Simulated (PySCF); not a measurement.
# CrH₈O₄ (+3): ligand-field states, part 3 of 3

PySCF 2.14.0. Atoms count from 0.

## 9. Ligand-field states: state-averaged CASSCF (angle to the S4 axis at 90°)

The job: settings as JSON, then the geometry in Å.

```
{"job": {"kind": "lf", "basis": {"metal": "x2c-TZVPall", "ligand": "x2c-SVPall"}, "nevpt": true, "reuse": true}, "charge": 3, "metal": "Cr", "open_shell": "d3"}
Cr     0.000000     0.000000     0.000000
O      1.311683     1.311683     0.000000
H      1.170262     2.266277     0.000000
H      2.266277     1.170262     0.000000
O     -1.311683    -1.311683     0.000000
H     -1.170262    -2.266277     0.000000
H     -2.266277    -1.170262     0.000000
O     -1.311683     1.311683     0.000000
H     -2.266277     1.170262     0.000000
H     -1.170262     2.266277     0.000000
O      1.311683    -1.311683     0.000000
H      2.266277    -1.170262     0.000000
H      1.170262    -2.266277     0.000000
```

Method: state-averaged CASSCF of the metal d shell, SC-NEVPT2 on the averaged canonical orbitals, state-interaction spin-orbit coupling.

Log:

```text
basis functions 144, electrons 61, active (3e, 5o)
start from the orbitals of the previous structure
stage 1: DIIS on the effective Fock matrix, level shift 0.30
cycle   1  E = -1348.3631229783  dE = -1.348e+03  max|g| = 2.115e+00
cycle   2  E = -1352.0312418005  dE = -3.668e+00  max|g| = 7.797e-01
cycle   3  E = -1352.3704850981  dE = -3.392e-01  max|g| = 2.219e-01
cycle   4  E = -1352.4095908132  dE = -3.911e-02  max|g| = 1.003e-01
cycle   5  E = -1352.4199264669  dE = -1.034e-02  max|g| = 8.292e-02
cycle   6  E = -1352.4256227179  dE = -5.696e-03  max|g| = 4.339e-02
cycle   7  E = -1352.4265039838  dE = -8.813e-04  max|g| = 4.173e-02
cycle   8  E = -1352.4265087007  dE = -4.717e-06  max|g| = 4.716e-02
cycle   9  E = -1352.4266994005  dE = -1.907e-04  max|g| = 4.165e-02
cycle  10  E = -1352.4270069391  dE = -3.075e-04  max|g| = 3.601e-02
cycle  11  E = -1352.4271760589  dE = -1.691e-04  max|g| = 3.081e-02
cycle  12  E = -1352.4269680760  dE =  2.080e-04  max|g| = 3.726e-02
cycle  13  E = -1352.4265673212  dE =  4.008e-04  max|g| = 4.701e-02
cycle  14  E = -1352.4256546397  dE =  9.127e-04  max|g| = 6.468e-02
cycle  15  E = -1352.4240899793  dE =  1.565e-03  max|g| = 8.721e-02
stage 2: quasi-Newton rotations from the point of smallest gradient
cycle  17  E = -1352.4275898728  dE = -4.138e-04  max|g| = 8.896e-03
cycle  18  E = -1352.4276435818  dE = -5.371e-05  max|g| = 1.859e-03
cycle  19  E = -1352.4276457077  dE = -2.126e-06  max|g| = 4.595e-04
cycle  20  E = -1352.4276459613  dE = -2.536e-07  max|g| = 2.117e-04
cycle  21  E = -1352.4276459910  dE = -2.969e-08  max|g| = 3.059e-05
cycle  22  E = -1352.4276459919  dE = -9.472e-10  max|g| = 6.764e-06
converged average energy = -1352.4276459919

 mult deg   label        CASSCF/cm-1   NEVPT2/cm-1
   4   2   4Eg                 0.0           0.0
   4   1   4B1g            -1364.6          98.0
   4   1   4A2g             8867.4        9187.1
   2   1   2B2g            16521.9       14186.0
   2   1   2A1g            15944.6       14387.5
   2   2   2Eg             16314.2       15104.8
   2   2   2Eg             17039.3       15450.8
   2   1   2A1g            17183.5       15455.0
   2   1   2B1g            17680.5       17392.7
   2   1   2A2g            18366.0       18157.4
   2   2   2Eg             22202.2       20589.9
   2   1   2B2g            22928.0       21195.2
   2   2   2Eg             24820.6       23711.5
   2   1   2A2g            24740.2       23942.2
   2   1   2B1g            27820.8       26151.3
   4   2   4Eg             23340.1       27255.1
   4   1   4A2g            27739.5       28389.4
   4   1   4B2g            24296.8       29438.0
   2   2   2Eg             37436.1       36874.8
   2   1   2B2g            38106.0       36879.4
   4   2   4Eg             36665.5       37466.0
   2   1   2A1g            38209.6       38915.1
   2   1   2A2g            40450.5       41617.2
   2   1   2B1g            41723.1       42454.6
   2   2   2Eg             42761.1       44877.8
   2   1   2A2g            44328.1       46374.0
   2   1   2B2g            46844.6       46788.8
   2   2   2Eg             49162.6       47190.7
   2   1   2A1g            52969.3       51475.0
   2   1   2A2g            53452.7       52079.8
   2   2   2Eg             52070.7       52266.7
   2   1   2B1g            54176.6       53280.2
   2   2   2Eg             55801.1       54529.3
   2   1   2B1g            78706.2       73166.1
   2   1   2A1g            75783.9       75590.4
   2   2   2Eg             83353.1       83149.5
   2   1   2B2g            94878.5       92343.1

spin-orbit levels / cm-1
      0.00  x2  4Eg 0.69 4B1g 0.30
    208.69  x2  4Eg 0.55 4B1g 0.45
    214.45  x2  4Eg 0.96 4B1g 0.04
    484.81  x2  4Eg 1.00
    589.49  x2  4B1g 0.55 4Eg 0.45
    630.42  x2  4B1g 0.66 4Eg 0.34
   9504.18  x2  4A2g 1.00
   9508.86  x2  4A2g 1.00
  14493.43  x2  2B2g 0.98
  14654.93  x2  2A1g 0.94 2Eg 0.03
  15377.41  x2  2Eg 0.96
  15468.69  x2  2Eg 0.98
  15703.12  x2  2A1g 0.68 2Eg 0.30
  15731.66  x2  2Eg 0.98
  15961.57  x2  2Eg 0.67 2A1g 0.31
  17738.04  x2  2B1g 0.98
  18490.70  x2  2A2g 0.99
  20743.51  x2  2Eg 0.87 2B2g 0.12
  20981.13  x2  2Eg 0.99
  21641.36  x2  2B2g 0.87 2Eg 0.12
  24008.72  x2  2Eg 0.97 2A2g 0.03
  24074.73  x2  2Eg 1.00
  24286.22  x2  2A2g 0.97 2Eg 0.03
  26460.17  x2  2B1g 0.97
  27519.47  x2  4Eg 0.95
  27544.28  x2  4Eg 0.99
  27566.00  x2  4Eg 0.96
  27637.40  x2  4Eg 0.99
  28739.98  x2  4A2g 0.99
  28761.28  x2  4A2g 0.97 4Eg 0.03
```

Run time: 5.7 s. Hardware: 1 thread of Arm Neoverse V2, shared host; peak memory 0.3 GiB.

In short:

```
             quantity     value
spin-orbit constant ζ  256 cm⁻¹
```

Powder susceptibility:

```
T (K)  χT (cm³ K/mol)  μ(eff)
    2           0.494    1.99
   20           0.503    2.00
  100           0.638    2.26
  300           1.296    3.22
```

## 10. Ligand field across the series

From the NEVPT2 states (cm⁻¹; the spread is that of the fitted one-electron ligand-field levels):

```csv
step,setting,ground state,next state,orbital spread,Racah B,ζ,"μ(eff), 300 K"
2,as given,4E,4A2 at 2073,12705,850,247,3.62
3,angle to the S4 axis at 45,4A2,4E at 4145,13606,861,247,3.77
4,angle to the S4 axis at 50,4A2,4E at 1235,12289,856,247,3.62
5,angle to the S4 axis at 60,4E,4B2 at 3754,15726,846,248,3.61
6,angle to the S4 axis at 65,4E,4B2 at 2951,18712,852,249,3.58
7,angle to the S4 axis at 72,4E,4B2 at 1783,22737,892,252,3.53
8,angle to the S4 axis at 80,4E,4B2 at 666,26458,926,255,3.38
9,angle to the S4 axis at 90,4Eg,4B1g at 98,28404,937,256,3.22
```

## 11. What came out

This closing draws on all 3 parts.

| quantity | value |
| --- | --- |
| spin-orbit constant ζ (step 2, state-averaged CASSCF) | 247 cm⁻¹ |
| ground multiplicity, μ(eff) at 300 K (step 2, 4 donors at 1.86 Å) | 4, 3.62 μB |
| ground multiplicity, μ(eff) at 300 K (step 3, 4 donors at 1.85 Å) | 4, 3.77 μB |
| ground multiplicity, μ(eff) at 300 K (step 4, 4 donors at 1.86 Å) | 4, 3.62 μB |
| ground multiplicity, μ(eff) at 300 K (step 5, 4 donors at 1.86 Å) | 4, 3.61 μB |
| ground multiplicity, μ(eff) at 300 K (step 6, 4 donors at 1.86 Å) | 4, 3.58 μB |
| ground multiplicity, μ(eff) at 300 K (step 7, 4 donors at 1.86 Å) | 4, 3.53 μB |
| ground multiplicity, μ(eff) at 300 K (step 8, 4 donors at 1.86 Å) | 4, 3.38 μB |
| ground multiplicity, μ(eff) at 300 K (step 9, 4 donors at 1.85 Å) | 4, 3.22 μB |

**Reading.** In step 2, χT goes from 0.55 at 2 K to 1.63 cm³ K/mol at 300 K, as higher levels fill or mix in. The spread of the ligand-field levels runs from 12289 cm⁻¹ (angle to the S4 axis at 50) to 28404 cm⁻¹ (angle to the S4 axis at 90); μ(eff) at 300 K: 3.22 to 3.77 μB.
